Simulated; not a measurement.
# IrRh4: further runs on a relaxed guess, part 2 of 3

This session takes a relaxed cell of IrRh4 and sets out to see whether it has a gap, which orbitals make up the states near it and how charge is shared, tighten the relaxation, test it by its phonons and get its elastic tensor.

DFT PBE, scalar-relativistic, plane waves, PAW.

## 4. Relaxing to 0.001 eV/Å, on the response runs' mesh and smearing

input.yaml

```yaml
crystal:
  lattice:
    - [-3.0336387, 3.0336387, 1.9174808]
    - [3.0336387, -3.0336387, 1.9174808]
    - [3.0336387, 3.0336387, -1.9174808]
  atoms:
    - { symbol: Ir, position: [0.0, 0.0, 0.0] }
    - { symbol: Rh, position: [0.799318, 0.601326, 0.400644] }
    - { symbol: Rh, position: [0.200682, 0.398674, 0.599356] }
    - { symbol: Rh, position: [0.398674, 0.799318, 0.197992] }
    - { symbol: Rh, position: [0.601326, 0.200682, 0.802008] }
basis:
  ecutwfc: 420
kpoints:
  mp_grid: { grid: [12, 12, 12] }
hamiltonian:
  xc: pbe
scf:
  occupations: { method: fermi_dirac, width: 0.15 }
output:
  forces: true
  stress: true
  eigenvalues: true
relax:
  adjacent_minimum: "off"
  f_tol: 0.001
  max_steps: 60
  cell: { stress_tol: 0.01 }
```

On the command line:

```
> dft run input.yaml --threads 1 --pin off --max-ram 3072MiB --backend cpu --events-out ev --progress --plain --runs-dir out
```

The log of the run:

```text
Warning: RAYON_NUM_THREADS=1 ignored (pool sized by the plan → 1); use --threads N
band count auto-derived: 52 (N_el = 85.0; filled up to band 43; 51 by the electrons, moments and atoms)
Engine: dft, aarch64-unknown-linux-gnu
Pseudopotentials: kind: paw
Pseudopotential: Ir, paw, valence charge 17, recommended cutoff 420 eV (normal), Ir.paw
Pseudopotential: Rh, paw, valence charge 17, recommended cutoff 420 eV (normal), Rh.paw
Functional definition: PBE
  parameter kappa = 0.804
  parameter beta = 0.06672455060314922
  exchange = pbe_x(kappa = kappa, mu = beta*pi^2/3)
  correlation = pbe_c(beta = beta)
Crystal: 5 atoms, lattice volume = 70.586 Å³
Basis set: ecut = 420 eV, 1359 PW (Γ), exchange–correlation on 64×64×64 points (8 copies of the dense FFT grid, shifted against one another)
Bands: 52, of which v1, the nominal top of the filled ones, is band 43 counted from 1 (42 counted from 0)
Symmetry: 8 space group operations
Space group: I4/m (ITA 87), of the structure as read, at distance tolerance 4.1e-5 Å
k-points: 242 of 1728
Non-local potential: Ir, projectors of the file, l = 0: 3, l = 1: 2, l = 2: 2, l = 3: 1
Non-local potential: Rh, projectors of the file, l = 0: 3, l = 1: 2, l = 2: 2, l = 3: 1
PAW form: soft (Blöchl's): semilocal exchange-correlation on the pseudo side does not see the compensation charge
PAW one-centre angular grid: Ir, 590 points (default); XC on 64 Gauss nodes
PAW one-centre angular grid: Rh, 590 points (default); XC on 64 Gauss nodes
Initial density: superposition of atomic densities (neutral atoms: chi_scale 0, normalization atom), corrected by the library's trained network
Initial wavefunctions: pseudopotential atomic-orbital guess
Functional: x = pbe(κ = 0.804, μ = 0.2195149727645171), c = pbe(β = 0.06672455060314922)
SCF iter   1: F=—  HF=-37547.177014 eV  |F-HF|=—  |Δ(HF+E_count)|=         —  Δρ=3.62e-3  dr2=3.90e-3  ethr=1.77e-3  ⟨swp⟩=5.5  Hψ=40891  notcnv=0  defer=18
preconditioner: auto → Kerker (q_TF=auto, 2.814 Å⁻¹)  [metal: Δε(μ)=0.003 eV  Ē_g=6.985 eV  σ=0.150 eV  W_gap=0.01  n_scr=16 (ndim 8)  ℏωp=29.6 eV  f_vac=0.000  D(μ)=6.51/eV (n_scr^D=86)]
SCF iter   2: F=—  HF=-37547.180124 eV  |F-HF|=—  |Δ(HF+E_count)|=   3.11e-3  Δρ=1.97e-3  dr2=1.23e-3  ethr=4.58e-6  ⟨swp⟩=2.7  Hψ=27259  notcnv=0  defer=18
SCF iter   3: F=—  HF=-37547.180630 eV  |F-HF|=—  |Δ(HF+E_count)|=   5.06e-4  Δρ=3.08e-4  dr2=1.03e-4  ethr=1.45e-6  ⟨swp⟩=2.0  Hψ=16679  notcnv=0  defer=18
SCF iter   4: F=—  HF=-37547.180622 eV  |F-HF|=—  |Δ(HF+E_count)|=   8.71e-6  Δρ=1.06e-4  dr2=6.13e-6  ethr=1.21e-7  ⟨swp⟩=2.5  Hψ=17839  notcnv=0  defer=18
SCF iter   5: F=—  HF=-37547.180618 eV  |F-HF|=—  |Δ(HF+E_count)|=   3.24e-6  Δρ=2.40e-5  dr2=3.76e-7  ethr=7.21e-9  ⟨swp⟩=2.4  Hψ=19226  notcnv=0  defer=18
SCF iter   6: F=-37547.180618 eV  HF=-37547.180618 eV  |F-HF|=3.28e-9  |Δ(HF+E_count)|=   3.22e-8  Δρ=5.08e-6  dr2=1.04e-8  ethr=1.18e-10  ⟨swp⟩=5.5  Hψ=42912  notcnv=0
SCF 1 converged in 6 iterations: F = -37547.180618 eV  dr2 = 1.04e-8
relax step   1: F+E_penalty+E_count = -37547.18061823 eV  Δ(F+E_penalty+E_count) = +0.000e0 eV  max|allowed force component| = 2.237e-2 eV/Å  Δτ_max = 0.0000 Å  P = +0.906 GPa  Ω = 70.586 Å³  (6 SCF iters, dr2 threshold 1.00e-7 eV, accepted)
Crystal: 5 atoms, lattice volume = 71.094 Å³
Initial density: handed on by an earlier stage of this run
Initial wavefunctions: those handed on with the density
iter 1 solved again at ethr=1.67e-6 eV; its pass at ethr=3.10e-3 eV (dr2=1.42e-3 eV) is discarded
SCF iter   1: F=—  HF=-37547.180346 eV  |F-HF|=—  |Δ(HF+E_count)|=         —  Δρ=1.14e-3  dr2=1.44e-3  ethr=1.67e-6  ⟨swp⟩=2.1  Hψ=48999  notcnv=0
preconditioner: auto → Kerker (q_TF=auto, 2.811 Å⁻¹)  [metal: Δε(μ)=0.002 eV  Ē_g=6.924 eV  σ=0.150 eV  W_gap=0.00  n_scr=16 (ndim 8)  ℏωp=29.5 eV  f_vac=0.000  D(μ)=6.59/eV (n_scr^D=86)]
SCF iter   2: F=—  HF=-37547.180227 eV  |F-HF|=—  |Δ(HF+E_count)|=   1.19e-4  Δρ=5.68e-4  dr2=3.64e-4  ethr=1.67e-6  ⟨swp⟩=1.0  Hψ=12584  notcnv=0
SCF iter   3: F=—  HF=-37547.180191 eV  |F-HF|=—  |Δ(HF+E_count)|=   3.62e-5  Δρ=9.23e-5  dr2=6.16e-6  ethr=4.28e-7  ⟨swp⟩=1.0  Hψ=12584  notcnv=0
iter 4 did not close the SCF: its close was put off for the readings that it lacked (scf_convergence_deferred on its scf_iter line)
SCF iter   4: F=-37547.180190 eV  HF=-37547.180191 eV  |F-HF|=3.84e-8  |Δ(HF+E_count)|=   5.69e-7  Δρ=1.51e-5  dr2=1.52e-7  ethr=7.24e-9  ⟨swp⟩=1.7  Hψ=16246  notcnv=0
iter 5 did not close the SCF: its close was put off for the readings that it lacked (scf_convergence_deferred on its scf_iter line)
SCF iter   5: F=-37547.180191 eV  HF=-37547.180191 eV  |F-HF|=4.63e-9  |Δ(HF+E_count)|=   7.83e-9  Δρ=4.19e-6  dr2=1.11e-8  ethr=1.79e-10  ⟨swp⟩=2.5  Hψ=22484  notcnv=0
SCF iter   6: F=-37547.180191 eV  HF=-37547.180191 eV  |F-HF|=2.62e-10  |Δ(HF+E_count)|=  3.20e-10  Δρ=1.20e-6  dr2=6.83e-10  ethr=1.31e-11  ⟨swp⟩=1.0  Hψ=32256  notcnv=0
SCF 2 converged in 6 iterations: F = -37547.180191 eV  dr2 = 6.83e-10
relax step   2: F+E_penalty+E_count = -37547.18019054 eV  Δ(F+E_penalty+E_count) = +4.277e-4 eV  max|allowed force component| = 3.789e-3 eV/Å  Δτ_max = 0.0017 Å  P = -1.012 GPa  Ω = 71.094 Å³  energy of the carried Pulay correction = -3.329e-4 eV  (6 SCF iters, dr2 threshold 5.00e-7 eV, rejected (line search))
Crystal: 5 atoms, lattice volume = 70.824 Å³
iter 1 solved again at ethr=4.78e-7 eV; its pass at ethr=3.10e-3 eV (dr2=4.06e-4 eV) is discarded
SCF iter   1: F=—  HF=-37547.181259 eV  |F-HF|=—  |Δ(HF+E_count)|=         —  Δρ=5.84e-4  dr2=3.96e-4  ethr=4.78e-7  ⟨swp⟩=2.2  Hψ=47457  notcnv=0
preconditioner: auto → Kerker (q_TF=auto, 2.813 Å⁻¹)  [metal: Δε(μ)=0.000 eV  Ē_g=6.957 eV  σ=0.150 eV  W_gap=0.00  n_scr=16 (ndim 8)  ℏωp=29.6 eV  f_vac=0.000  D(μ)=6.54/eV (n_scr^D=86)]
SCF iter   2: F=—  HF=-37547.181228 eV  |F-HF|=—  |Δ(HF+E_count)|=   3.13e-5  Δρ=2.90e-4  dr2=1.02e-4  ethr=4.66e-7  ⟨swp⟩=1.0  Hψ=12584  notcnv=0
SCF iter   3: F=—  HF=-37547.181217 eV  |F-HF|=—  |Δ(HF+E_count)|=   1.08e-5  Δρ=4.73e-5  dr2=1.70e-6  ethr=1.20e-7  ⟨swp⟩=1.0  Hψ=12584  notcnv=0
SCF iter   4: F=—  HF=-37547.181217 eV  |F-HF|=—  |Δ(HF+E_count)|=   1.87e-7  Δρ=7.38e-6  dr2=4.38e-8  ethr=2.00e-9  ⟨swp⟩=2.3  Hψ=21057  notcnv=0
SCF iter   5: F=—  HF=-37547.181217 eV  |F-HF|=—  |Δ(HF+E_count)|=  8.59e-10  Δρ=2.23e-6  dr2=3.72e-9  ethr=5.16e-11  ⟨swp⟩=2.0  Hψ=14687  notcnv=0
SCF iter   6: F=—  HF=-37547.181217 eV  |F-HF|=—  |Δ(HF+E_count)|=  2.18e-10  Δρ=6.86e-7  dr2=3.09e-10  ethr=4.38e-12  ⟨swp⟩=2.5  Hψ=18516  notcnv=0
SCF iter   7: F=—  HF=-37547.181217 eV  |F-HF|=—  |Δ(HF+E_count)|=  2.91e-11  Δρ=1.30e-7  dr2=8.91e-12  ethr=1.00e-12  ⟨swp⟩=1.0  Hψ=12584  notcnv=0
SCF iter   8: F=-37547.181217 eV  HF=-37547.181217 eV  |F-HF|=0.00e0  |Δ(HF+E_count)|=    0.00e0  Δρ=3.89e-8  dr2=3.72e-13  ethr=1.00e-12  ⟨swp⟩=4.3  Hψ=44725  notcnv=0
SCF 3 converged in 8 iterations: F = -37547.181217 eV  dr2 = 3.72e-13
relax step   3: F+E_penalty+E_count = -37547.18121699 eV  Δ(F+E_penalty+E_count) = -5.988e-4 eV  max|allowed force component| = 6.221e-3 eV/Å  Δτ_max = 0.0013 Å  P = +0.002 GPa  Ω = 70.824 Å³  energy of the carried Pulay correction = -1.561e-4 eV  (8 SCF iters, accepted)
Crystal: 5 atoms, lattice volume = 70.827 Å³
iter 1 solved again at ethr=4.41e-10 eV; its pass at ethr=3.10e-3 eV (dr2=3.75e-7 eV) is discarded
SCF iter   1: F=—  HF=-37547.181221 eV  |F-HF|=—  |Δ(HF+E_count)|=         —  Δρ=4.88e-5  dr2=3.74e-7  ethr=4.41e-10  ⟨swp⟩=2.7  Hψ=47396  notcnv=0
preconditioner: auto → Kerker (q_TF=auto, 2.813 Å⁻¹)  [metal: Δε(μ)=0.001 eV  Ē_g=6.955 eV  σ=0.150 eV  W_gap=0.00  n_scr=16 (ndim 8)  ℏωp=29.6 eV  f_vac=0.000  D(μ)=6.54/eV (n_scr^D=86)]
SCF iter   2: F=—  HF=-37547.181219 eV  |F-HF|=—  |Δ(HF+E_count)|=   1.86e-6  Δρ=2.61e-5  dr2=1.18e-7  ethr=4.40e-10  ⟨swp⟩=1.0  Hψ=12584  notcnv=0
SCF iter   3: F=—  HF=-37547.181219 eV  |F-HF|=—  |Δ(HF+E_count)|=   4.01e-9  Δρ=3.10e-6  dr2=8.90e-9  ethr=1.39e-10  ⟨swp⟩=2.0  Hψ=20784  notcnv=0
iter 4 did not close the SCF: its close was put off for the readings that it lacked (scf_convergence_deferred on its scf_iter line)
SCF iter   4: F=-37547.181219 eV  HF=-37547.181219 eV  |F-HF|=5.24e-10  |Δ(HF+E_count)|=   1.36e-9  Δρ=8.47e-7  dr2=7.36e-10  ethr=1.05e-11  ⟨swp⟩=2.2  Hψ=16479  notcnv=0
iter 5 did not close the SCF: its close was put off for the readings that it lacked (scf_convergence_deferred on its scf_iter line)
SCF iter   5: F=-37547.181219 eV  HF=-37547.181219 eV  |F-HF|=2.18e-11  |Δ(HF+E_count)|=  1.02e-10  Δρ=2.20e-7  dr2=3.09e-11  ethr=1.00e-12  ⟨swp⟩=2.1  Hψ=17423  notcnv=0
SCF iter   6: F=-37547.181219 eV  HF=-37547.181219 eV  |F-HF|=7.28e-12  |Δ(HF+E_count)|=  7.28e-12  Δρ=7.67e-8  dr2=2.35e-12  ethr=1.00e-12  ⟨swp⟩=1.6  Hψ=27159  notcnv=0
SCF 4 converged in 6 iterations: F = -37547.181219 eV  dr2 = 2.35e-12
relax step   4: F+E_penalty+E_count = -37547.18121928 eV  Δ(F+E_penalty+E_count) = -2.289e-6 eV  max|allowed force component| = 2.494e-3 eV/Å  Δτ_max = 0.0003 Å  P = -0.008 GPa  Ω = 70.827 Å³  energy of the carried Pulay correction = -1.583e-4 eV  (6 SCF iters, dr2 threshold 2.42e-9 eV, accepted)
Crystal: 5 atoms, lattice volume = 70.825 Å³
iter 1 solved again at ethr=1.68e-10 eV; its pass at ethr=3.10e-3 eV (dr2=1.43e-7 eV) is discarded
SCF iter   1: F=—  HF=-37547.181223 eV  |F-HF|=—  |Δ(HF+E_count)|=         —  Δρ=3.10e-5  dr2=1.40e-7  ethr=1.68e-10  ⟨swp⟩=3.4  Hψ=50662  notcnv=0
preconditioner: auto → Kerker (q_TF=auto, 2.813 Å⁻¹)  [metal: Δε(μ)=0.002 eV  Ē_g=6.955 eV  σ=0.150 eV  W_gap=0.00  n_scr=16 (ndim 8)  ℏωp=29.6 eV  f_vac=0.000  D(μ)=6.54/eV (n_scr^D=86)]
SCF iter   2: F=—  HF=-37547.181221 eV  |F-HF|=—  |Δ(HF+E_count)|=   1.87e-6  Δρ=1.68e-5  dr2=5.28e-8  ethr=1.65e-10  ⟨swp⟩=1.0  Hψ=12584  notcnv=0
SCF iter   3: F=—  HF=-37547.181221 eV  |F-HF|=—  |Δ(HF+E_count)|=   1.51e-9  Δρ=1.97e-6  dr2=4.04e-9  ethr=6.21e-11  ⟨swp⟩=2.0  Hψ=20973  notcnv=0
iter 4 did not close the SCF: its close was put off for the readings that it lacked (scf_convergence_deferred on its scf_iter line)
SCF iter   4: F=-37547.181221 eV  HF=-37547.181221 eV  |F-HF|=1.31e-10  |Δ(HF+E_count)|=  6.98e-10  Δρ=5.85e-7  dr2=2.02e-10  ethr=4.76e-12  ⟨swp⟩=2.0  Hψ=16710  notcnv=0
iter 5 did not close the SCF: its close was put off for the readings that it lacked (scf_convergence_deferred on its scf_iter line)
SCF iter   5: F=-37547.181221 eV  HF=-37547.181221 eV  |F-HF|=7.28e-12  |Δ(HF+E_count)|=  3.64e-11  Δρ=1.15e-7  dr2=8.22e-12  ethr=1.00e-12  ⟨swp⟩=1.0  Hψ=12584  notcnv=0
SCF iter   6: F=-37547.181221 eV  HF=-37547.181221 eV  |F-HF|=7.28e-12  |Δ(HF+E_count)|=  1.46e-11  Δρ=4.41e-8  dr2=6.33e-13  ethr=1.00e-12  ⟨swp⟩=2.0  Hψ=31432  notcnv=0
SCF 5 converged in 6 iterations: F = -37547.181221 eV  dr2 = 6.33e-13
relax step   5: F+E_penalty+E_count = -37547.18122122 eV  Δ(F+E_penalty+E_count) = -1.937e-6 eV  max|allowed force component| = 4.805e-6 eV/Å  Δτ_max = 0.0002 Å  P = -0.000 GPa  Ω = 70.825 Å³  energy of the carried Pulay correction = -1.572e-4 eV  (6 SCF iters, dr2 threshold 3.89e-10 eV, accepted)
Initial wavefunctions: pseudopotential atomic-orbital guess (no wavefunctions were taken with the density)
iter 1 solved again at ethr=7.17e-8 eV; its pass at ethr=3.10e-3 eV (dr2=6.10e-5 eV) is discarded
SCF iter   1: F=—  HF=-37547.181383 eV  |F-HF|=—  |Δ(HF+E_count)|=         —  Δρ=4.10e-5  dr2=3.79e-8  ethr=7.17e-8  ⟨swp⟩=3.0  Hψ=69530  notcnv=0
SCF iter   2: F=—  HF=-37547.181384 eV  |F-HF|=—  |Δ(HF+E_count)|=   1.16e-6  Δρ=2.08e-5  dr2=8.59e-9  ethr=4.46e-11  ⟨swp⟩=2.4  Hψ=23631  notcnv=0
SCF iter   3: F=—  HF=-37547.181384 eV  |F-HF|=—  |Δ(HF+E_count)|=   6.28e-7  Δρ=1.74e-6  dr2=1.35e-10  ethr=1.01e-11  ⟨swp⟩=2.2  Hψ=18736  notcnv=0
SCF iter   4: F=—  HF=-37547.181384 eV  |F-HF|=—  |Δ(HF+E_count)|=   4.05e-9  Δρ=1.55e-7  dr2=7.40e-12  ethr=1.00e-12  ⟨swp⟩=1.0  Hψ=12592  notcnv=0
iter 5 did not close the SCF: its close was put off for the readings that it lacked (scf_convergence_deferred on its scf_iter line)
SCF iter   5: F=-37547.181384 eV  HF=-37547.181384 eV  |F-HF|=0.00e0  |Δ(HF+E_count)|=  1.46e-11  Δρ=6.02e-8  dr2=1.25e-12  ethr=1.00e-12  ⟨swp⟩=1.0  Hψ=12584  notcnv=0
iter 6 did not close the SCF: its close was put off for the readings that it lacked (scf_convergence_deferred on its scf_iter line)
SCF iter   6: F=-37547.181384 eV  HF=-37547.181384 eV  |F-HF|=7.28e-12  |Δ(HF+E_count)|=  7.28e-12  Δρ=7.08e-9  dr2=2.80e-14  ethr=1.00e-12  ⟨swp⟩=1.0  Hψ=12584  notcnv=0
iter 7 did not close the SCF: its close was put off for the readings that it lacked (scf_convergence_deferred on its scf_iter line)
SCF iter   7: F=-37547.181384 eV  HF=-37547.181384 eV  |F-HF|=2.18e-11  |Δ(HF+E_count)|=  1.46e-11  Δρ=3.32e-9  dr2=7.49e-15  ethr=1.00e-12  ⟨swp⟩=1.0  Hψ=12584  notcnv=0
iter 8 did not close the SCF: its close was put off for the readings that it lacked (scf_convergence_deferred on its scf_iter line)
SCF iter   8: F=-37547.181384 eV  HF=-37547.181384 eV  |F-HF|=1.46e-11  |Δ(HF+E_count)|=  1.46e-11  Δρ=6.85e-10  dr2=3.55e-16  ethr=1.00e-12  ⟨swp⟩=1.0  Hψ=12584  notcnv=0
SCF iter   9: F=-37547.181384 eV  HF=-37547.181384 eV  |F-HF|=7.28e-12  |Δ(HF+E_count)|=  7.28e-12  Δρ=2.47e-10  dr2=4.58e-17  ethr=1.00e-12  ⟨swp⟩=1.5  Hψ=28223  notcnv=0
SCF 6 converged in 9 iterations: F = -37547.181384 eV  dr2 = 4.58e-17
relax step   6: F+E_penalty+E_count = -37547.18138430 eV  Δ(F+E_penalty+E_count) = -1.631e-4 eV  max|allowed force component| = 1.180e-5 eV/Å  Δτ_max = 0.0000 Å  P = -0.002 GPa  Ω = 70.825 Å³  stress off target by 1.72e-3 GPa  SCF on the basis re-selected at this cell (its energy is not comparable with the rows above)  (9 SCF iters)
basis re-selected at this cell: Δ(F+E_penalty+E_count) = -1.631e-4 eV, ΔP = -0.002 GPa vs the last step (what re-selecting the basis moved, of the pressure what is left beyond the Pulay correction that the steps carried, after the strain that the cell walked since its last selection, with what the two solves' SCF thresholds leave and, on support functions, any second-order correction that the steps lacked; it is no measure of the basis error at this ecutwfc). This SCF's stress stands 1.72e-3 GPa from its target on what of the cell is left free (relax.cell.stress_tol is 1.00e-2 GPa) and its largest allowed force component is 1.18e-5 eV/Å (relax.f_tol is 1.00e-3 eV/Å): within both
SCF converged after 9 iterations
Free energy (F): -37547.181384 eV
Harris-Foulkes:  -37547.181384 eV  (|F-HF|=7.28e-12)
Internal energy: -37546.692090 eV  (E = F + TS)
E sigma→0 (E₀):  -37546.936737 eV
Entropy (-TS):   -0.489295 eV (-97.859 meV/atom)
Fermi energy:    22.357822 eV
--- Per-component energies (eV) ---
  E_band       = -473.547221
  E_kinetic    = 2913.087074
  E_local      = -7464.403315  (includes V_loc(G=0)·N_el)
  E_nonlocal   = 1490.895582
  E_hartree    = 2657.911090
  E_xc         = -1154.653253
  E_vxc        = -1413.155017  (∫ρ·V_xc dr)
  E_paw        = -23570.742464  (= ΣΔE_a)
  E_vpaw       = -1315.797169  (= ΣTr[D̂ρ^β])
  E_aug_tail   = 0.003445  (compensation charges beyond the density's cutoff)
  E_ewald      = -12418.790248
  E_smearing   = -0.489295  (= −TS)
  E_closure    = 0.000000  (closes the sum)
  Σ components = -37547.181384   (vs F -37547.181384, Δ=0.00e0)
--- Forces (eV/Å), atoms counted from 1 ---
  atom   1  Ir    -0.00000000     0.00000000     0.00000000
  atom   2  Rh     0.00000765    -0.00001180     0.00000000
  atom   3  Rh    -0.00000765     0.00001180    -0.00000000
  atom   4  Rh    -0.00001180    -0.00000765     0.00000000
  atom   5  Rh     0.00001180     0.00000765    -0.00000000
  max |Σ_I F_I| component: 8.67e-19 eV/Å
--- Stress (GPa, compression-positive) ---
       -0.001716       0.000000      -0.000000
       -0.000000      -0.001716      -0.000000
       -0.000000      -0.000000      -0.001561
  P = ⅓ Tr σ = -0.0017 GPa (-0.017 kbar)
--- Band table (eV; the first three rows and the last of 242) ---
  k-point 0: bands = ["-70.1155", "-56.4510", "-56.3540", "-56.3521", "-56.3521", "-26.9877", "-26.9877", "-26.9778", "-24.4857", "-24.4669", "-24.3508", "-24.3508", "-24.3423", "-24.3423", "-24.3236", "-24.2054", "-24.1868", "-24.0490", "-24.0282", "-24.0282", "13.8780", "17.2690", "17.3955", "17.6100", "17.6100", "17.7477", "17.7477", "17.9166", "18.0791", "18.7999", "18.9396", "18.9808", "18.9808", "19.2848", "19.2848", "19.3221", "21.3549", "21.3613", "21.3613", "21.3709", "21.5094", "21.5815", "22.6029", "22.7081", "22.9319", "22.9319", "27.5522", "27.7611", "27.7611", "28.5914", "33.5216", "33.6248"]
  k-point 1: bands = ["-70.1155", "-56.4497", "-56.3584", "-56.3519", "-56.3492", "-26.9880", "-26.9870", "-26.9779", "-24.4843", "-24.4669", "-24.3653", "-24.3550", "-24.3448", "-24.3418", "-24.2987", "-24.2014", "-24.1865", "-24.0512", "-24.0361", "-24.0286", "13.9511", "17.0736", "17.3124", "17.4274", "17.6360", "17.7232", "17.7634", "18.0775", "18.3540", "18.4008", "18.8574", "18.9461", "19.2422", "19.3163", "19.3309", "19.6489", "21.1610", "21.2684", "21.3422", "21.3891", "21.5663", "21.7912", "22.3629", "22.5739", "23.0170", "23.1460", "26.5475", "27.6398", "28.0639", "29.4068", "32.9857", "33.3471"]
  k-point 2: bands = ["-70.1155", "-56.4459", "-56.3651", "-56.3514", "-56.3469", "-26.9888", "-26.9848", "-26.9784", "-24.4911", "-24.4530", "-24.3922", "-24.3651", "-24.3405", "-24.3305", "-24.2657", "-24.1917", "-24.1858", "-24.0588", "-24.0576", "-24.0295", "14.1656", "16.7314", "17.0682", "17.2691", "17.6449", "17.6727", "17.7102", "18.2548", "18.2762", "18.7635", "18.7825", "18.9005", "19.1216", "19.4101", "19.4374", "20.4456", "21.0275", "21.1630", "21.2226", "21.4158", "21.5344", "21.9554", "22.1353", "22.4190", "23.1500", "23.3572", "25.4128", "27.3270", "28.1803", "30.7056", "32.2333", "32.9538"]
  k-point 241: bands = ["-70.1154", "-56.3876", "-56.3876", "-56.3822", "-56.3526", "-26.9835", "-26.9796", "-26.9796", "-24.5086", "-24.4499", "-24.4013", "-24.3323", "-24.3323", "-24.1897", "-24.1823", "-24.1823", "-24.1748", "-24.1748", "-24.1448", "-24.0995", "15.9557", "16.3690", "16.4727", "17.0561", "17.2741", "17.2741", "17.3083", "17.3083", "17.6174", "17.6927", "19.4384", "19.6588", "19.6836", "19.6836", "21.3996", "21.4503", "21.6395", "21.6395", "21.6459", "21.6459", "21.6536", "21.8485", "22.9862", "23.3512", "23.3512", "23.4361", "23.4361", "23.4454", "23.7538", "25.3075", "34.0895", "35.1671"]
--- Relaxed structure (5 steps of the walk, 4 accepted, 1 SCFs on fresh bases) ---
  F+E_penalty+E_count = -37547.18138430 eV   max|allowed force component| = 1.180e-5 eV/Å   (the final SCF, on the basis selected at the relaxed cell)
  cell:  # Å, volume = 70.8254 Å³
    - [-3.0364757112998837, 3.0364757112998837, 1.9203892575800112]
    - [3.0364757112998837, -3.0364757112998837, 1.9203892575800112]
    - [3.0364757112998837, 3.0364757112998837, -1.9203892575800112]
  atoms:
    - { symbol: Ir, position: [2.9603462551569157e-36, 8.934832718259288e-22, 8.934832718259342e-22] }
    - { symbol: Rh, position: [0.7990466153624869, 0.601371339012696, 0.4004179543751828] }
    - { symbol: Rh, position: [0.20095338463751308, 0.39862866098730404, 0.5995820456248171] }
    - { symbol: Rh, position: [0.3986286609873041, 0.7990466153624869, 0.197675276349791] }
    - { symbol: Rh, position: [0.6013713390126959, 0.20095338463751308, 0.802324723650209] }
```

Wall time 4.7 min (1 thread of Arm Neoverse V2, shared host); peak memory 0.82 GiB.

The steps of the relaxation:

| step | E - E(step 1) (eV/cell) | largest force component (eV/Å) | pressure (GPa) | volume (Å³) |
| --- | --- | --- | --- | --- |
| 1 | 0.0000 | 0.0224 | 0.91 | 70.59 |
| 2 | 0.0004 | 0.0038 | -1.01 | 71.09 |
| 3 | -0.0006 | 0.0062 | 0.00 | 70.82 |
| 4 | -0.0006 | 0.0025 | -0.01 | 70.83 |
| 5 | -0.0006 | 0.0000 | 0.00 | 70.83 |
| 6 | -0.0008 | 0.0000 | 0.00 | 70.83 |

Step 1 is the start. Step 6 repeats the geometry before it on a plane-wave basis chosen anew for that cell, so its energy need not be comparable with the rows above. Step 2 was tried and not accepted.

Lengths and angles in the start's conventional setting:

|  | before | after | change |
| --- | --- | --- | --- |
| a (Å) | 6.067 | 6.073 | +0.1 % |
| b (Å) | 6.067 | 6.073 | +0.1 % |
| c (Å) | 3.835 | 3.841 | +0.2 % |
| volume (Å³/atom) | 14.12 | 14.17 | +0.3 % |
| shortest distance (Å) | 2.700 | 2.702 | +0.1 % |
| space group (0.01 Å) | I4/m | I4/m | same |

The run keeps the 8 symmetry operations of the start, so it could not have lowered the symmetry.

(Continued in part 3 of 3.)
